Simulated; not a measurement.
# HfMoC2: what a guessed cell relaxes into, part 2 of 3

Aim: relax a trial structure of HfMoC2 and see where it ends.

DFT PBE, scalar-relativistic, plane waves, PAW. The steps go on from the part before.

### Step 4. Another rough relaxation

The end of the coarse run is made exact in the group found at a tolerance of 0.06 Å and reduced to its primitive cell.

input.yaml reads:

```yaml
crystal:
  lattice:
    - [3.0032609514, 0.0, 0.0]
    - [0.0, 3.1766618365, 0.0]
    - [0.0, 0.0, 7.0784181453]
  atoms:
    - { symbol: Hf, position: [0.5, 0.5, 0.0] }
    - { symbol: Mo, position: [0.0, 0.5, 0.5] }
    - { symbol: C, position: [0.5, 0.5, 0.305784972] }
    - { symbol: C, position: [0.5, 0.5, 0.694215028] }
basis:
  ecutwfc: 420
kpoints:
  mp_grid: { grid: [6, 6, 4] }
hamiltonian:
  xc: pbe
scf:
  occupations: { method: gaussian, width: 0.1 }
  lower_state_search: "off"
output:
  forces: true
  stress: true
  eigenvalues: true
relax:
  adjacent_minimum: "off"
  f_tol: 0.04
  max_steps: 70
  cell: { stress_tol: 0.4 }
```

Command:

```console
$ dft run input.yaml --threads 1 --pin off --max-ram 2560MiB --backend cpu --events-out ev --progress --plain --runs-dir out
```

Standard output:

```text
Warning: RAYON_NUM_THREADS=1 ignored (pool sized by the plan → 1); use --threads N
Engine: dft, x86_64-unknown-linux-gnu
Pseudopotentials: kind: paw
Pseudopotential: Hf, paw, valence charge 26, recommended cutoff 420 eV (normal), Hf.paw
Pseudopotential: Mo, paw, valence charge 14, recommended cutoff 420 eV (normal), Mo.paw
Pseudopotential: C, paw, valence charge 4, recommended cutoff 420 eV (normal), C.paw
Functional definition: PBE
  parameter kappa = 0.804
  parameter beta = 0.06672455060314922
  exchange = pbe_x(kappa = kappa, mu = beta*pi^2/3)
  correlation = pbe_c(beta = beta)
Crystal: 4 atoms, lattice volume = 67.531 Å³
Basis set: ecut = 420 eV, 1315 PW (Γ), exchange–correlation on 48×48×96 points (8 copies of the dense FFT grid, shifted against one another)
Bands: 29, of which v1, the nominal top of the filled ones, is band 24 counted from 1 (23 counted from 0)
Symmetry: 8 space group operations
Space group: Pmmm (ITA 47), of the structure as read, at distance tolerance 4.1e-5 Å
k-points: 48 of 144
Non-local potential: Hf, projectors of the file, l = 0: 3, l = 1: 2, l = 2: 2, l = 3: 3
Non-local potential: Mo, projectors of the file, l = 0: 3, l = 1: 2, l = 2: 2, l = 3: 1
Non-local potential: C, projectors of the file, l = 0: 2, l = 1: 2, l = 2: 1
PAW form: soft (Blöchl's): semilocal exchange-correlation on the pseudo side does not see the compensation charge
PAW one-centre angular grid: Hf, 590 points (default); XC on 64 Gauss nodes
PAW one-centre angular grid: Mo, 590 points (default); XC on 64 Gauss nodes
PAW one-centre angular grid: C, 110 points (default); XC on 64 Gauss nodes
Initial density: superposition of atomic densities (neutral atoms: chi_scale 0, normalization atom), corrected by the library's trained network
Initial wavefunctions: pseudopotential atomic-orbital guess
Functional: x = pbe(κ = 0.804, μ = 0.2195149727645171), c = pbe(β = 0.06672455060314922)
SCF iter   1: F=—  HF=-21173.439496 eV  |F-HF|=—  |Δ(HF+E_count)|=         —  Δρ=1.27e-2  dr2=5.01e-1  ethr=1.77e-3  ⟨swp⟩=5.4  Hψ=5166  notcnv=0
preconditioner: auto → Kerker (q_TF=auto, 2.577 Å⁻¹)  [metal: Δε(μ)=0.031 eV  Ē_g=9.121 eV  σ=0.100 eV  W_gap=0.17  n_scr=16 (ndim 8)  ℏωp=25.6 eV  f_vac=0.002  D(μ)=3.00/eV (n_scr^D=26)]
SCF iter   2: F=—  HF=-21173.417887 eV  |F-HF|=—  |Δ(HF+E_count)|=   2.16e-2  Δρ=6.17e-3  dr2=1.26e-1  ethr=1.04e-3  ⟨swp⟩=1.1  Hψ=1779  notcnv=0
SCF iter   3: F=—  HF=-21173.410198 eV  |F-HF|=—  |Δ(HF+E_count)|=   7.69e-3  Δρ=1.39e-3  dr2=3.56e-3  ethr=2.63e-4  ⟨swp⟩=1.1  Hψ=1378  notcnv=0
SCF iter   4: F=—  HF=-21173.410104 eV  |F-HF|=—  |Δ(HF+E_count)|=   9.38e-5  Δρ=8.64e-4  dr2=4.81e-4  ethr=7.43e-6  ⟨swp⟩=2.1  Hψ=2442  notcnv=0
SCF iter   5: F=—  HF=-21173.409720 eV  |F-HF|=—  |Δ(HF+E_count)|=   3.84e-4  Δρ=3.18e-4  dr2=9.25e-5  ethr=1.00e-6  ⟨swp⟩=2.0  Hψ=2492  notcnv=0
SCF iter   6: F=—  HF=-21173.409717 eV  |F-HF|=—  |Δ(HF+E_count)|=   3.59e-6  Δρ=1.07e-4  dr2=1.38e-5  ethr=1.93e-7  ⟨swp⟩=2.0  Hψ=1768  notcnv=0  defer=1
SCF iter   7: F=—  HF=-21173.409715 eV  |F-HF|=—  |Δ(HF+E_count)|=   1.47e-6  Δρ=3.59e-5  dr2=1.15e-6  ethr=2.87e-8  ⟨swp⟩=2.6  Hψ=2202  notcnv=0  defer=1
SCF iter   8: F=-21173.409715 eV  HF=-21173.409715 eV  |F-HF|=3.36e-9  |Δ(HF+E_count)|=   9.49e-8  Δρ=8.75e-6  dr2=4.79e-8  ethr=2.08e-10  ⟨swp⟩=4.9  Hψ=6277  notcnv=0
the search or the solves at the SCF's close seem to have found levels that the self-consistency loop had missed (the run counts 1). By its estimate they hold under 1e-12 electrons; where the run keeps them, the occupations were computed again with them
SCF 1 converged in 8 iterations: F = -21173.409715 eV  dr2 = 4.79e-8
relax step   1: F+E_penalty+E_count = -21173.40971534 eV  Δ(F+E_penalty+E_count) = +0.000e0 eV  max|allowed force component| = 2.948e-3 eV/Å  Δτ_max = 0.0000 Å  P = -0.681 GPa  Ω = 67.531 Å³  (8 SCF iters, dr2 threshold 1.00e-7 eV, accepted)
Crystal: 4 atoms, lattice volume = 64.295 Å³
Basis set: ecut = 420 eV, 1235 PW (Γ), exchange–correlation on 48×48×96 points (8 copies of the dense FFT grid, shifted against one another)
Initial density: handed on by an earlier stage of this run
Initial wavefunctions: those handed on with the density
iter 1 solved again at ethr=2.85e-3 eV; its pass at ethr=3.10e-3 eV (dr2=1.37e0 eV) is discarded
SCF iter   1: F=—  HF=-21173.525409 eV  |F-HF|=—  |Δ(HF+E_count)|=         —  Δρ=1.78e-2  dr2=1.37e0  ethr=2.85e-3  ⟨swp⟩=1.0  Hψ=7756  notcnv=0
preconditioner: auto → Kerker (q_TF=auto, 2.599 Å⁻¹)  [metal: Δε(μ)=0.010 eV  Ē_g=9.196 eV  σ=0.100 eV  W_gap=0.06  n_scr=16 (ndim 8)  ℏωp=26.2 eV  f_vac=0.000  D(μ)=2.83/eV (n_scr^D=26)]
SCF iter   2: F=—  HF=-21173.456102 eV  |F-HF|=—  |Δ(HF+E_count)|=   6.93e-2  Δρ=9.74e-3  dr2=4.38e-1  ethr=2.85e-3  ⟨swp⟩=1.0  Hψ=1392  notcnv=0
SCF iter   3: F=—  HF=-21173.422811 eV  |F-HF|=—  |Δ(HF+E_count)|=   3.33e-2  Δρ=2.70e-3  dr2=4.01e-3  ethr=9.12e-4  ⟨swp⟩=2.0  Hψ=1780  notcnv=0  defer=3
SCF iter   4: F=—  HF=-21173.422476 eV  |F-HF|=—  |Δ(HF+E_count)|=   3.35e-4  Δρ=9.99e-4  dr2=1.32e-3  ethr=8.36e-6  ⟨swp⟩=2.1  Hψ=2419  notcnv=0  defer=3
SCF iter   5: F=—  HF=-21173.422257 eV  |F-HF|=—  |Δ(HF+E_count)|=   2.19e-4  Δρ=6.35e-4  dr2=1.94e-4  ethr=2.76e-6  ⟨swp⟩=2.0  Hψ=2531  notcnv=0  defer=3
SCF iter   6: F=—  HF=-21173.422106 eV  |F-HF|=—  |Δ(HF+E_count)|=   1.51e-4  Δρ=2.10e-4  dr2=2.97e-5  ethr=4.05e-7  ⟨swp⟩=2.2  Hψ=2528  notcnv=0  defer=3
SCF iter   7: F=—  HF=-21173.422116 eV  |F-HF|=—  |Δ(HF+E_count)|=   1.06e-5  Δρ=5.46e-5  dr2=2.87e-6  ethr=6.18e-8  ⟨swp⟩=2.1  Hψ=2474  notcnv=0  defer=3
SCF iter   8: F=-21173.422116 eV  HF=-21173.422116 eV  |F-HF|=1.06e-8  |Δ(HF+E_count)|=   2.33e-7  Δρ=1.30e-5  dr2=1.29e-7  ethr=8.33e-10  ⟨swp⟩=8.1  Hψ=7555  notcnv=0
SCF 2 converged in 8 iterations: F = -21173.422116 eV  dr2 = 1.29e-7
relax step   2: F+E_penalty+E_count = -21173.42211597 eV  Δ(F+E_penalty+E_count) = -1.240e-2 eV  max|allowed force component| = 1.238e-1 eV/Å  Δτ_max = 0.0002 Å  P = +1.784 GPa  Ω = 64.295 Å³  energy of the carried Pulay correction = +3.286e-3 eV  (8 SCF iters, dr2 threshold 4.00e-7 eV, accepted)
Crystal: 4 atoms, lattice volume = 65.743 Å³
Basis set: ecut = 420 eV, 1271 PW (Γ), exchange–correlation on 48×48×96 points (8 copies of the dense FFT grid, shifted against one another)
iter 1 solved again at ethr=5.31e-4 eV; its pass at ethr=3.10e-3 eV (dr2=2.55e-1 eV) is discarded
SCF iter   1: F=—  HF=-21173.445478 eV  |F-HF|=—  |Δ(HF+E_count)|=         —  Δρ=7.82e-3  dr2=2.60e-1  ethr=5.31e-4  ⟨swp⟩=1.0  Hψ=7513  notcnv=0
preconditioner: auto → Kerker (q_TF=auto, 2.589 Å⁻¹)  [metal: Δε(μ)=0.012 eV  Ē_g=9.006 eV  σ=0.100 eV  W_gap=0.07  n_scr=16 (ndim 8)  ℏωp=25.9 eV  f_vac=0.000  D(μ)=2.77/eV (n_scr^D=26)]
SCF iter   2: F=—  HF=-21173.432691 eV  |F-HF|=—  |Δ(HF+E_count)|=   1.28e-2  Δρ=3.89e-3  dr2=7.51e-2  ethr=5.31e-4  ⟨swp⟩=1.0  Hψ=1392  notcnv=0
SCF iter   3: F=—  HF=-21173.427132 eV  |F-HF|=—  |Δ(HF+E_count)|=   5.56e-3  Δρ=9.28e-4  dr2=1.39e-3  ethr=1.56e-4  ⟨swp⟩=1.1  Hψ=1399  notcnv=0
SCF iter   4: F=—  HF=-21173.427253 eV  |F-HF|=—  |Δ(HF+E_count)|=   1.22e-4  Δρ=6.20e-4  dr2=1.83e-4  ethr=2.89e-6  ⟨swp⟩=2.0  Hψ=2539  notcnv=0
SCF iter   5: F=—  HF=-21173.426972 eV  |F-HF|=—  |Δ(HF+E_count)|=   2.82e-4  Δρ=2.02e-4  dr2=3.02e-5  ethr=3.80e-7  ⟨swp⟩=2.9  Hψ=2675  notcnv=0
SCF iter   6: F=—  HF=-21173.426976 eV  |F-HF|=—  |Δ(HF+E_count)|=   4.64e-6  Δρ=7.02e-5  dr2=3.71e-6  ethr=6.30e-8  ⟨swp⟩=2.9  Hψ=2387  notcnv=0
SCF iter   7: F=-21173.426977 eV  HF=-21173.426977 eV  |F-HF|=2.24e-7  |Δ(HF+E_count)|=   5.99e-7  Δρ=1.68e-5  dr2=2.88e-7  ethr=8.33e-10  ⟨swp⟩=4.9  Hψ=7029  notcnv=0
the search or the solves at the SCF's close seem to have found levels that the self-consistency loop had missed (the run counts 1). By its estimate they hold under 1e-12 electrons; where the run keeps them, the occupations were computed again with them
SCF 3 converged in 7 iterations: F = -21173.426977 eV  dr2 = 2.88e-7
relax step   3: F+E_penalty+E_count = -21173.42697667 eV  Δ(F+E_penalty+E_count) = -4.861e-3 eV  max|allowed force component| = 3.483e-4 eV/Å  Δτ_max = 0.0006 Å  P = -0.085 GPa  Ω = 65.743 Å³  energy of the carried Pulay correction = +1.723e-3 eV  (7 SCF iters, dr2 threshold 4.00e-7 eV, accepted)
Initial wavefunctions: pseudopotential atomic-orbital guess (no wavefunctions were taken with the density)
iter 1 solved again at ethr=1.17e-7 eV; its pass at ethr=3.10e-3 eV (dr2=5.61e-5 eV) is discarded
SCF iter   1: F=—  HF=-21173.425700 eV  |F-HF|=—  |Δ(HF+E_count)|=         —  Δρ=8.60e-5  dr2=1.13e-6  ethr=1.17e-7  ⟨swp⟩=3.0  Hψ=8506  notcnv=0
preconditioner: auto → Kerker (q_TF=auto, 2.589 Å⁻¹)  [metal: Δε(μ)=0.026 eV  Ē_g=9.060 eV  σ=0.100 eV  W_gap=0.14  n_scr=16 (ndim 8)  ℏωp=25.9 eV  f_vac=0.000  D(μ)=2.83/eV (n_scr^D=26)]
SCF iter   2: F=—  HF=-21173.425705 eV  |F-HF|=—  |Δ(HF+E_count)|=   4.93e-6  Δρ=4.90e-5  dr2=5.45e-7  ethr=2.36e-9  ⟨swp⟩=2.0  Hψ=2540  notcnv=0
SCF iter   3: F=—  HF=-21173.425705 eV  |F-HF|=—  |Δ(HF+E_count)|=   8.55e-7  Δρ=2.66e-5  dr2=1.81e-7  ethr=1.13e-9  ⟨swp⟩=2.3  Hψ=2102  notcnv=0
SCF iter   4: F=—  HF=-21173.425706 eV  |F-HF|=—  |Δ(HF+E_count)|=   3.69e-7  Δρ=6.23e-6  dr2=3.25e-8  ethr=3.77e-10  ⟨swp⟩=2.2  Hψ=1979  notcnv=0
SCF iter   5: F=—  HF=-21173.425706 eV  |F-HF|=—  |Δ(HF+E_count)|=   1.04e-8  Δρ=1.63e-6  dr2=4.18e-9  ethr=6.78e-11  ⟨swp⟩=2.1  Hψ=1659  notcnv=0
SCF iter   6: F=-21173.425706 eV  HF=-21173.425706 eV  |F-HF|=1.60e-10  |Δ(HF+E_count)|=  3.46e-10  Δρ=3.00e-7  dr2=9.62e-11  ethr=5.33e-12  ⟨swp⟩=4.0  Hψ=4760  notcnv=0
SCF 4 converged in 6 iterations: F = -21173.425706 eV  dr2 = 9.62e-11
relax step   4: F+E_penalty+E_count = -21173.42570585 eV  Δ(F+E_penalty+E_count) = +1.271e-3 eV  max|allowed force component| = 2.237e-4 eV/Å  Δτ_max = 0.0000 Å  P = -0.113 GPa  Ω = 65.743 Å³  stress off target by 2.24e-1 GPa  SCF on the basis re-selected at this cell (its energy is not comparable with the rows above)  (6 SCF iters)
basis re-selected at this cell: Δ(F+E_penalty+E_count) = +1.271e-3 eV, ΔP = -0.028 GPa vs the last step (what re-selecting the basis moved, of the pressure what is left beyond the Pulay correction that the steps carried, after the strain that the cell walked since its last selection, with what the two solves' SCF thresholds leave and, on support functions, any second-order correction that the steps lacked; it is no measure of the basis error at this ecutwfc). This SCF's stress stands 2.24e-1 GPa from its target on what of the cell is left free (relax.cell.stress_tol is 4.00e-1 GPa) and its largest allowed force component is 2.24e-4 eV/Å (relax.f_tol is 4.00e-2 eV/Å): within both
SCF converged after 6 iterations
Free energy (F): -21173.425706 eV
Harris-Foulkes:  -21173.425706 eV  (|F-HF|=1.60e-10)
Internal energy: -21173.411537 eV  (E = F + TS)
E sigma→0 (E₀):  -21173.418621 eV
Entropy (-TS):   -0.014169 eV (-3.542 meV/atom)
Fermi energy:    12.543817 eV
--- Per-component energies (eV) ---
  E_band       = -270.054583
  E_kinetic    = 1030.645733
  E_local      = -7914.237983  (includes V_loc(G=0)·N_el)
  E_nonlocal   = -1045.644218
  E_hartree    = 3500.416961
  E_xc         = -575.180647
  E_vxc        = -608.057798  (∫ρ·V_xc dr)
  E_paw        = -10325.832298  (= ΣΔE_a)
  E_vpaw       = 1266.405773  (= ΣTr[D̂ρ^β])
  E_aug_tail   = 0.000052  (compensation charges beyond the density's cutoff)
  E_ewald      = -5843.579136
  E_smearing   = -0.014169  (= −TS)
  E_closure    = 0.000000  (closes the sum)
  Σ components = -21173.425706   (vs F -21173.425706, Δ=0.00e0)
--- Forces (eV/Å), atoms counted from 1 ---
  atom   1  Hf     0.00000000     0.00000000     0.00000000
  atom   2  Mo    -0.00000000     0.00000000     0.00000000
  atom   3  C      0.00000000     0.00000000     0.00022366
  atom   4  C      0.00000000     0.00000000    -0.00022366
  max |Σ_I F_I| component: 4.73e-29 eV/Å
--- Stress (GPa, compression-positive) ---
       -0.053759       0.000000       0.000000
        0.000000      -0.224191       0.000000
        0.000000       0.000000      -0.062143
  P = ⅓ Tr σ = -0.1134 GPa (-1.134 kbar)
--- Band table (eV; the first three rows and the last of 48) ---
  k-point 0: bands = ["-49.2017", "-48.4639", "-22.6003", "-22.4921", "-22.2961", "-17.8714", "-17.6694", "-17.6000", "0.8040", "0.8093", "0.8253", "0.8607", "0.8778", "0.9147", "0.9377", "1.0884", "3.7367", "6.5377", "9.0143", "9.2869", "10.0081", "11.4555", "11.8046", "12.8236", "12.9880", "13.7682", "13.8127", "14.3179", "15.7004"]
  k-point 1: bands = ["-49.2017", "-48.4639", "-22.6002", "-22.4921", "-22.2961", "-17.8720", "-17.6694", "-17.6000", "0.8040", "0.8093", "0.8234", "0.8524", "0.8607", "0.9147", "0.9375", "1.2908", "3.2505", "7.1595", "9.0539", "9.1563", "10.0071", "11.5398", "11.7450", "11.8465", "13.4033", "13.4544", "13.9365", "14.3180", "16.3199"]
  k-point 2: bands = ["-49.2017", "-48.4639", "-22.6000", "-22.4921", "-22.2961", "-17.8725", "-17.6694", "-17.6000", "0.8040", "0.8093", "0.8209", "0.8427", "0.8607", "0.9147", "0.9374", "1.5621", "2.7552", "7.9188", "8.8165", "9.0953", "10.0217", "11.2403", "11.6437", "11.8230", "13.0979", "13.1733", "14.3181", "14.3554", "17.2389"]
  k-point 47: bands = ["-49.1333", "-48.3974", "-22.9510", "-22.5408", "-22.4963", "-18.2068", "-18.1302", "-17.7385", "0.7985", "0.8024", "0.8374", "0.8726", "0.8954", "0.9041", "0.9119", "2.7750", "4.9707", "7.8998", "8.4235", "9.2993", "10.7358", "11.5734", "11.5953", "11.9744", "12.4969", "12.7823", "14.2771", "15.0775", "17.1039"]
--- Relaxed structure (3 steps of the walk, 3 accepted, 1 SCFs on fresh bases) ---
  F+E_penalty+E_count = -21173.42570585 eV   max|allowed force component| = 2.237e-4 eV/Å   (the final SCF, on the basis selected at the relaxed cell)
  cell:  # Å, volume = 65.7429 Å³
    - [3.008125772057019, 0.0, 0.0]
    - [0.0, 3.0795462960958306, 0.0]
    - [0.0, 0.0, 7.096854305710174]
  atoms:
    - { symbol: Hf, position: [0.49999999999999994, 0.49999999999999994, 7.65850611132237e-21] }
    - { symbol: Mo, position: [0.0, 0.49999999999999994, 0.4999999999999999] }
    - { symbol: C, position: [0.49999999999999994, 0.49999999999999994, 0.3056728446629284] }
    - { symbol: C, position: [0.49999999999999994, 0.49999999999999994, 0.6943271553370712] }
```

Wall time 23 s (1 thread of AMD EPYC 7R43 (Zen 3), shared host); peak memory 0.46 GiB.

The steps of the relaxation:

```
step  E - E(step 1) (eV/cell)  largest force component (eV/Å)  pressure (GPa)  volume (Å³)
   1                   0.0000                          0.0029           -0.68        67.53
   2                  -0.0124                          0.1238            1.78        64.30
   3                  -0.0173                          0.0003           -0.09        65.74
   4                  -0.0160                          0.0002           -0.11        65.74
```

Step 1 is the start. Step 4 repeats the geometry before it on a plane-wave basis chosen anew for that cell, so its energy need not be comparable with the rows above.

|  | before | after | change |
| --- | --- | --- | --- |
| a (Å) | 3.003 | 3.008 | +0.2 % |
| b (Å) | 3.177 | 3.080 | -3.1 % |
| c (Å) | 7.078 | 7.097 | +0.3 % |
| volume (Å³/atom) | 16.88 | 16.44 | -2.6 % |
| shortest distance (Å) | 2.036 | 2.041 | +0.2 % |
| space group (0.01 Å) | Pmmm | Pmmm | same |

Forces and stress were held to the start's 8 operations: a distortion of lower symmetry was not tested.

### Step 5. Spin check on a coarse mesh

input.yaml reads:

```yaml
crystal:
  lattice:
    - [3.0081257721, 0.0, 0.0]
    - [0.0, 3.0795462961, 0.0]
    - [0.0, 0.0, 7.0968543057]
  atoms:
    - { symbol: Hf, position: [0.5, 0.5, 0.0] }
    - { symbol: Mo, position: [0.0, 0.5, 0.5], spin: 1.0 }
    - { symbol: C, position: [0.5, 0.5, 0.3056728447] }
    - { symbol: C, position: [0.5, 0.5, 0.6943271553] }
basis:
  ecutwfc: 420
kpoints:
  mp_grid: { grid: [6, 6, 4] }
hamiltonian:
  xc: pbe
scf:
  occupations: { method: gaussian, width: 0.1 }
  lower_state_search: "off"
output:
  forces: true
  stress: true
  eigenvalues: true
  populations: true
magnetization:
  spin_polarized: true
```

Command:

```console
$ dft run input.yaml --threads 1 --pin off --max-ram 2560MiB --backend cpu --events-out ev --progress --plain --runs-dir out
```

Standard output, cut to the lines that bear on the results:

```text
[...]
SCF converged after 24 iterations
Magnetization: -0.0001 μB (24.0000 up, 24.0000 down)
Absolute magnetization: 0.0001 μB (∫|ρ↑−ρ↓|, with the PAW one-centre terms)
Spin contamination: 0.0000 ħ² per cell (⟨S²⟩ above its minimum at these occupations)
[...]
       -0.053737       0.000000      -0.000000
        0.000000      -0.224189       0.000000
       -0.000000       0.000000      -0.062133
  P = ⅓ Tr σ = -0.1134 GPa (-1.134 kbar)
--- Band table (eV; the first three rows and the last of 96) ---
[...]
--- Löwdin populations: 4 sites ---
  site symbol       q [e]    m [muB]
     0     Hf     25.4944    -0.0001
     1     Mo     13.3179    -0.0000
     2      C      4.5436    -0.0000
     3      C      4.5436    -0.0000
  spilling = 0.002094 (of n_electrons = 48.000000)
```

Run time: 27 s. Hardware: 1 thread of AMD EPYC 7R43 (Zen 3), shared host; peak memory 0.47 GiB.

Per atom:

```
atom  Löwdin electrons
 Hf1             25.49
 Mo2             13.32
  C3              4.54
  C4              4.54
```

The same cell is solved with trial moments on Mo. The largest site moment that stays is 0.00 μB and the cell's total 0.00 μB. The workflow keeps spin only above 0.25 μB on a site, so the next run goes without spin.

[end of part 2 of 3]
